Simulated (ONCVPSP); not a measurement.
# Ge: generating and testing an ONCV potential

Task: generate the file, and judge it by its errors in other configurations, its logarithmic derivatives, its ghosts and its cutoff.

The numbers are computed with ONCVPSP 4.0.1.1 (patched build) (PBEsol, scalar-relativistic, spin-unpolarised reference atom).

## (1) Starting point

Typed settings, in words:

* element: germanium (Ge, Z = 32)
* type: optimised norm-conserving Vanderbilt (ONCV)
* frozen core: [Ar] 3d10
* valence charge: 4
* reference configuration: 4s2 4p2
* partial waves: 4s: rc 1.52 bohr, ncon 4, nbas 7, qcut 4.1 1/bohr, 2 projectors, debl 1 Ha; 4p: rc 1.92 bohr, ncon 3, nbas 8, qcut 3.7 1/bohr, 2 projectors, debl 2.6 Ha; d scattering state at 0.35 Ha: rc 2.06 bohr, ncon 4, nbas 8, qcut 3.4 1/bohr, 2 projectors, debl 1.4 Ha
* local potential: polynomial inside 0.98 bohr (lpopt 5, dvloc0 0 Ha)
* core correction: polynomial model core, fcfact 0.3

The outer shells as boxes (Hund's rule for the drawing; the calculation is spin-unpolarised):

```
[Ar] core
3d [↑↓][↑↓][↑↓][↑↓][↑↓]
4s [↑↓]
4p [↑ ][↑ ][  ]
```

An earlier all-electron run gives the scale for the radii.

All-electron outer shells of the reference configuration (PBEsol, scalar-relativistic, ld1.x):

| shell | level (eV) | outermost node (bohr) | outermost maximum (bohr) |
| --- | --- | --- | --- |
| 3p | -115.43 | 0.23 | 0.54 |
| 3d | -29.31 | – | 0.50 |
| 4s | -11.74 | 0.77 | 1.75 |
| 4p | -3.90 | 0.82 | 2.22 |

## (2) The generation run

Ge.dat reads:

```
# ATOM AND REFERENCE CONFIGURATION
# atsym  z   nc   nv     iexc    psfile
  Ge 32.00    6    2  -116133      upf
#
#   n    l    f
    1    0    2.00
    2    0    2.00
    2    1    6.00
    3    0    2.00
    3    1    6.00
    3    2   10.00
    4    0    2.00
    4    1    2.00
#
# PSEUDOPOTENTIAL AND OPTIMIZATION
# lmax
    2
#
#   l,   rc,      ep,       ncon, nbas, qcut
    0    1.52    0.00    4    7    4.10
    1    1.92    0.00    3    8    3.70
    2    2.06    0.35    4    8    3.40
#
# LOCAL POTENTIAL
# lloc, lpopt,  rc(5),   dvloc0
    4    5    0.98    0.00
#
# VANDERBILT-KLEINMAN-BYLANDER PROJECTORs
# l, nproj, debl
    0    2    1.00
    1    2    2.60
    2    2    1.40
#
# MODEL CORE CHARGE
# icmod, fcfact, rcfact
    1    0.30    0.00
#
# LOG DERIVATIVE ANALYSIS
# epsh1, epsh2, depsh
   -2.00    5.00    0.02
#
# OUTPUT GRID
# rlmax, drl
    6.00    0.01
#
# TEST CONFIGURATIONS
# ncnf
    4
# nvcnf
#   n    l    f
    2
    4    0    2.00
    4    1    1.00
#
    2
    4    0    2.00
    4    1    0.00
#
    2
    4    0    1.00
    4    1    0.00
#
    2
    4    0    1.00
    4    1    3.00
#
```

The run is started by

```sh
$ oncvpsp.x < Ge.dat > Ge.out
```

Output in Ge.out (without the consistency checks and plot data):

```text
ONCVPSP  (Optimized Norm-Conservinng Vanderbilt PSeudopotential)
scalar-relativistic version 4.0.1.1, modified

#   n    l    f        energy (Ha)
    1    0    2.00    -4.0247926E+02
    2    0    2.00    -5.0369946E+01
    2    1    6.00    -4.4028549E+01
    3    0    2.00    -6.1781554E+00
    3    1    6.00    -4.2418163E+00
    3    2   10.00    -1.0772108E+00
    4    0    2.00    -4.3157489E-01
    4    1    2.00    -1.4321623E-01

Reference configufation results
  iterations    26
  all-electron total energy (Ha)   -2.09729404D+03

Begin loop to  construct optimized pseudo wave functions
and semi-local pseudopoentials for all angular momenta

   Wellstate for l =  0  n =  5
     eigenvalue =   0.5684
     asymptotic potential =   1.0684
     half-point radius =  4.0291

Calculating optimized projector #   1

 for l=   0

    Fraction of norm inside rc  0.231409
    Optimizing pswf for qcut=   4.11 a_B^-1,  ecut=   8.43 Ha
    Residual kinetic energy error=  1.01D-03 Ha

    Energy error per electron        Cutoff
         Ha          eV             Ha
         0.01000     0.27211        5.80
         0.00100     0.02721        8.59
         0.00010     0.00272       19.30
         0.00001     0.00027       47.87

Calculating optimized projector #   2

 for l=   0

    Fraction of norm inside rc  0.122741
    Optimizing pswf for qcut=   4.11 a_B^-1,  ecut=   8.43 Ha
    Residual kinetic energy error=  3.06D-03 Ha

    Energy error per electron        Cutoff
         Ha          eV             Ha
         0.01000     0.27211        6.10
         0.00100     0.02721       28.77
         0.00010     0.00272       67.76
         0.00001     0.00027       78.68

   Wellstate for l =  1  n =  6
     eigenvalue =   2.4568
     asymptotic potential =   2.9568
     half-point radius =  3.7860

Calculating optimized projector #   1

 for l=   1

    Fraction of norm inside rc  0.225517
    Optimizing pswf for qcut=   3.71 a_B^-1,  ecut=   6.88 Ha
    Residual kinetic energy error=  3.29D-04 Ha

    Energy error per electron        Cutoff
         Ha          eV             Ha
         0.01000     0.27211        1.81
         0.00100     0.02721        4.49
         0.00010     0.00272       16.90
         0.00001     0.00027       60.62

Calculating optimized projector #   2

 for l=   1

    Fraction of norm inside rc  0.127543
    Optimizing pswf for qcut=   3.71 a_B^-1,  ecut=   6.88 Ha
    Residual kinetic energy error=  1.09D-02 Ha

    Energy error per electron        Cutoff
         Ha          eV             Ha
         0.01000     0.27211        6.79
         0.00100     0.02721       13.52
         0.00010     0.00272       44.95
         0.00001     0.00027       72.63

   Wellstate for l =  2  n =  4
     eigenvalue =   0.3500
     asymptotic potential =   0.8500
     half-point radius =  4.3403

   Wellstate for l =  2  n =  5
     eigenvalue =   1.7500
     asymptotic potential =   2.2500
     half-point radius =  3.5737

Calculating optimized projector #   1

 for l=   2

    Fraction of norm inside rc  0.139540
    Optimizing pswf for qcut=   3.39 a_B^-1,  ecut=   5.75 Ha
    Residual kinetic energy error=  4.74D-03 Ha

    Energy error per electron        Cutoff
         Ha          eV             Ha
         0.01000     0.27211        3.17
         0.00100     0.02721       29.33
         0.00010     0.00272       53.81
         0.00001     0.00027       69.01

Calculating optimized projector #   2

 for l=   2

    Fraction of norm inside rc  0.296514
    Optimizing pswf for qcut=   3.39 a_B^-1,  ecut=   5.75 Ha
    Residual kinetic energy error=  1.48D-01 Ha

    Energy error per electron        Cutoff
         Ha          eV             Ha
         0.01000     0.27211       44.01
         0.00100     0.02721       71.18
         0.00010     0.00272       88.60
         0.00001     0.00027      125.43

Construct Vanderbilt / Kleinmman-Bylander projectors

B matrix Hermiticity error, ll=   0
   1   2    5.4289E-05

  Orthonormal projector coefficients  1.4870E+01  3.1681E+00

B matrix Hermiticity error, ll=   1
   1   2   -1.1592E-04

  Orthonormal projector coefficients  6.4016E+00  7.9690E-01

B matrix Hermiticity error, ll=   2
   1   2    6.8242E-05

  Orthonormal projector coefficients  2.7124E+02  1.6137E+00

Model core correction analysis
  based on d2Exc/dn_idn_j

d2excae - all-electron derivatives

   -1.653794D-02   -7.803761D-03
   -8.604922D-03   -4.210596D-03

d2excps - pseudofunction derivatives with no core correction

   -2.659233D-02   -1.212090D-02
   -1.278713D-02   -5.939526D-03

rms 2nd derivative error    5.920482E-03

Polynomial model core charge

d2excps - pseudofunction derivatives with core correction

   -1.636531D-02   -7.599458D-03
   -8.400863D-03   -4.040599D-03

rms 2nd derivative error    1.884659E-04

Pseudoatom total energy   -3.847563

Diagnostic tests using Vanderbilt-Kleinman-Bylander pseudopotentials
  1 or more projectors used as specified by nproj input data

   l    rcore       rmatch      e in        delta e   norm test  slope test

   0   1.5203480   1.5665091  -0.4315749   0.0000018   1.0001571   1.0001128
   0   1.5203480   1.5665091   0.5684251   0.0000102   1.0001227   1.0001227

   1   1.9313556   1.9899957  -0.1432162   0.0000319   1.0001012   0.9992487
   1   1.9313556   1.9899957   2.4567838  -0.0000029   1.0002732   1.0002732

   2   2.0627188   2.1253474   0.3500000   0.0000064   1.0000873   1.0000873
   2   2.0627188   2.1253474   1.7500000   0.0000092   1.0001424   1.0001424

 Testing for bound ghosts
   n   l    E NL Schr. Eq   E Basis Diag.   E Cutoff

       0                       -0.531675     80.44  WARNING - GHOST(-)
   1   0       -0.431573       -0.415104     80.44

   2   1       -0.143184       -0.126470     80.57

 Testing for highly-localized positive-energy ghosts
       l    <radius>/rc     E Basis Diag.   E Cutoff

       1        0.776581        4.874298     80.57  WARNING - GHOST(+)

       2        0.381489       28.393056     80.26  WARNING - GHOST(+)

       2        0.613867       48.795774     80.26  WARNING - GHOST(+)

       2        0.723924      302.009638     80.26  WARNING - GHOST(+)

Test configuration 0

   n   l     f        eae           eps        diff
   1   0  2.0000 -402.47925915
   2   0  2.0000  -50.36994596
   2   1  6.0000  -44.02854919
   3   0  2.0000   -6.17815540
   3   1  6.0000   -4.24181632
   3   2 10.0000   -1.07721084
   4   0  2.0000   -0.43157489   -0.43157310    1.79D-06
   4   1  2.0000   -0.14321623   -0.14318438    3.19D-05

    Total energies and differences
      AE_ref= -2.09729404D+03  AE_tst= -2.09729404D+03  dif=  0.00D+00
      PS_ref= -3.84756330D+00  PS_tst= -3.84756330D+00  dif=  2.22D-15
      PSP excitation error= -2.22D-15

Test configuration 1

   n   l     f        eae           eps        diff
   1   0  2.0000 -402.81481964
   2   0  2.0000  -50.70273372
   2   1  6.0000  -44.36169648
   3   0  2.0000   -6.51055147
   3   1  6.0000   -4.57423367
   3   2 10.0000   -1.40889149
   4   0  2.0000   -0.73106627   -0.73220197   -1.14D-03
   4   1  1.0000   -0.41368296   -0.41428989   -6.07D-04

    Total energies and differences
      AE_ref= -2.09729404D+03  AE_tst= -2.09702014D+03  dif=  2.74D-01
      PS_ref= -3.84756330D+00  PS_tst= -3.57344362D+00  dif=  2.74D-01
      PSP excitation error= -2.19D-04

Test configuration 2

   n   l     f        eae           eps        diff
   1   0  2.0000 -403.22436181
   2   0  2.0000  -51.10592045
   2   1  6.0000  -44.76566347
   3   0  2.0000   -6.91266269
   3   1  6.0000   -4.97630339
   3   2 10.0000   -1.80910453
   4   0  2.0000   -1.07613442   -1.08093150   -4.80D-03

    Total energies and differences
      AE_ref= -2.09729404D+03  AE_tst= -2.09645239D+03  dif=  8.42D-01
      PS_ref= -3.84756330D+00  PS_tst= -3.00390037D+00  dif=  8.44D-01
      PSP excitation error= -2.02D-03

Test configuration 3

   n   l     f        eae           eps        diff
   1   0  2.0000 -403.75293915
   2   0  2.0000  -51.62171909
   2   1  6.0000  -45.28256486
   3   0  2.0000   -7.42891696
   3   1  6.0000   -5.49206982
   3   2 10.0000   -2.31953567
   4   0  1.0000   -1.48424128   -1.49862493   -1.44D-02

    Total energies and differences
      AE_ref= -2.09729404D+03  AE_tst= -2.09517392D+03  dif=  2.12D+00
      PS_ref= -3.84756330D+00  PS_tst= -1.71609526D+00  dif=  2.13D+00
      PSP excitation error= -1.13D-02

Test configuration 4

   n   l     f        eae           eps        diff
   1   0  2.0000 -402.54582572
   2   0  2.0000  -50.43387774
   2   1  6.0000  -44.09247736
   3   0  2.0000   -6.24414314
   3   1  6.0000   -4.30760385
   3   2 10.0000   -1.14115870
   4   0  1.0000   -0.46671607   -0.46759734   -8.81D-04
   4   1  3.0000   -0.16862105   -0.16885888   -2.38D-04

    Total energies and differences
      AE_ref= -2.09729404D+03  AE_tst= -2.09700073D+03  dif=  2.93D-01
      PS_ref= -3.84756330D+00  PS_tst= -3.55389105D+00  dif=  2.94D-01
      PSP excitation error= -3.69D-04
```

Run time: 5.1 s. Hardware: 1 thread of Neoverse-N1, shared host.

All-electron and pseudo partial waves u(r) = r·R(r), from the program's wave files:

```csv
r (bohr),4p AE,4p PS
0.103,0.1485,0.0032
0.206,0.0346,0.0128
0.309,-0.1415,0.0291
0.412,-0.2362,0.0517
0.515,-0.2408,0.0801
0.618,-0.1848,0.1134
0.721,-0.0970,0.1508
0.824,0.0028,0.1921
0.927,0.1028,0.2367
1.030,0.1965,0.2836
1.133,0.2808,0.3312
1.236,0.3545,0.3779
1.339,0.4175,0.4227
1.442,0.4702,0.4653
1.545,0.5134,0.5054
1.648,0.5481,0.5419
1.751,0.5749,0.5723
1.854,0.5949,0.5946
1.957,0.6088,0.6087
2.060,0.6173,0.6173
2.163,0.6213,0.6212
2.266,0.6212,0.6212
2.369,0.6178,0.6178
2.472,0.6115,0.6115
2.575,0.6028,0.6027
2.678,0.5920,0.5920
```

Densities times 4π (e/bohr³); a dash where the program caps the true core:

```csv
r (bohr),pseudo valence,true core,model core
0.103,0.005771,–,5.003
0.309,0.04033,–,4.946
0.515,0.1319,–,4.667
0.721,0.2814,–,4.054
0.927,0.4585,–,3.149
1.133,0.61,4.569,2.129
1.339,0.6869,1.62,1.221
1.545,0.6702,0.6146,0.5856
1.751,0.5888,0.2476,0.2475
1.957,0.4792,0.1045,0.1045
2.163,0.3723,0.04571,0.04571
2.369,0.2817,0.02052,0.02052
2.575,0.2098,0.009388,0.009388
```

## (3) The configuration tests of the same run

Excitation and ionisation energies from 4s2 4p2, with the error of the potential.

| valence configuration | charge | ΔE all-electron (eV) | error AE − PS (meV) |
| --- | --- | --- | --- |
| 4s2 4p1 | +1 | 7.453 | -6.0 |
| 4s2 4p0 | +2 | 22.902 | -55 |
| 4s1 4p0 | +3 | 57.693 | -307 |
| 4s1 4p3 | 0 | 7.981 | -10 |

## (4) Logarithmic derivatives

Taken from the files of the generation run. The phase is arctan(r·R′/R) of the radial function R, unwrapped, with energies in Ha. A pole is an energy at which the radial function vanishes at the test radius. The pseudo phase is shifted by a multiple of π to meet the all-electron one at the reference energy. Levels narrower than the energy grid can be missing from the poles. The last column is the largest difference on the grid between −0.5 and +0.5 Ha.

| channel | radius (bohr) | reference (Ha) | poles AE | poles PS | window around the reference with phases within 0.05 rad (Ha) | largest difference near zero (rad) |
| --- | --- | --- | --- | --- | --- | --- |
| s | 1.54 | -0.43 | 3.67 | -0.53, 3.72 | above -0.5 | 0.000 |
| p | 1.95 | -0.14 | 1.94 | 1.94, 4.77 | below 3.8 | 0.000 |
| d | 2.09 | 0.35 | -1.04, 2.76 | 2.60 | -0.6 to 2.8 | 0.025 |

Phases (rad) along the scan:

```csv
E (Ha),d AE,d PS,p AE,p PS
-1.98,1.250,-1.833,1.161,1.157
-1.62,1.188,-1.862,1.081,1.077
-1.26,0.945,-1.902,0.949,0.947
-0.90,-1.819,-1.960,0.706,0.704
-0.54,-2.009,-2.051,0.212,0.211
-0.18,-2.197,-2.212,-0.511,-0.511
0.18,-2.550,-2.552,-0.999,-1.000
0.54,-3.259,-3.262,-1.242,-1.243
0.90,-3.964,-3.970,-1.376,-1.377
1.26,-4.308,-4.311,-1.462,-1.463
1.62,-4.478,-4.478,-1.525,-1.525
1.98,-4.579,-4.580,-1.576,-1.576
2.34,-4.649,-4.657,-1.622,-1.622
2.70,-4.704,-4.738,-1.668,-1.668
3.06,-4.755,-4.893,-1.720,-1.722
3.42,-4.807,-6.442,-1.787,-1.796
3.78,-4.870,-7.598,-1.885,-1.930
4.14,-4.962,-7.722,-2.059,-2.410
4.50,-5.135,-7.773,-2.455,-4.328
4.86,-5.604,-7.804,-3.334,-4.784
```

## (5) Plane-wave cutoff and ghosts

From the same output: the cutoffs (Ha) at which the residual kinetic energy of the hardest occupied pseudo-wave falls to 1 and 0.1 mHa per electron are 8.6 Ha and 19 Ha.

The program's own ghost test: GHOST(-) flagged for s at -14.5 eV; GHOST(+) flagged for p at 132.6 eV, d at 772.6 eV, d at 1327.8 eV, d at 8218.1 eV.

Cutoff (Ha) at which the first wave of each channel reaches a given error (Ha per electron):

| error | s | p | d |
| --- | --- | --- | --- |
| 1.0e-02 | 5.8 | 1.8 | 3.2 |
| 3.2e-03 | 7.1 | 2.4 | 7.3 |
| 1.0e-03 | 8.6 | 4.5 | 29.3 |
| 3.2e-04 | 13.3 | 7.0 | 48.8 |
| 1.0e-04 | 19.3 | 16.9 | 53.8 |
| 3.2e-05 | 31.7 | 51.1 | 58.0 |
| 1.0e-05 | 47.9 | 60.6 | 69.0 |

## (6) What came out

| quantity | value |
| --- | --- |
| cutoffs for 1 and 0.1 mHa per electron, occupied waves | 8.6 Ha and 19 Ha |
| bound ghosts | s at -14.47 eV |
| GHOST(+) flags | p at 133 eV, d at 773 eV, d at 1328 eV (1 near or above the test basis's cutoff) |
| largest test error (AE − PS) | -307 meV, for 4s1 4p0 |
| largest phase difference near zero energy, channels read | 0.025 rad |
| rms error of d²Exc/dn², without and with the model core | 5.92 and 0.19 mHa |

In words: It has a bound ghost (s), a state that the atom doesn't have, and that rules the file out. The worst unpolarised test, 4s1 4p0, is off by 307 meV on 57.7 eV; by total energies transferability rates as poor. That test lies far up in energy; among those under 40 eV, nearer to bonding, the largest error is 55 meV. The potential is soft on the atom at that tolerance: the looser tolerance needs 8.6 Ha. At the looser tolerance the 4s wave is the slowest; 4p needs 4 Ha. That counts occupied waves only; other projectors can need more. Near zero energy the phases of the channels with partial waves agree within 0.025 rad. The pseudo curves have a pole with no partner nearby in the atom's: s at -0.53 Ha. The program also flags highly localised states, GHOST(+) (p, d). These are tests on the free atom; a crystal test is still owed.
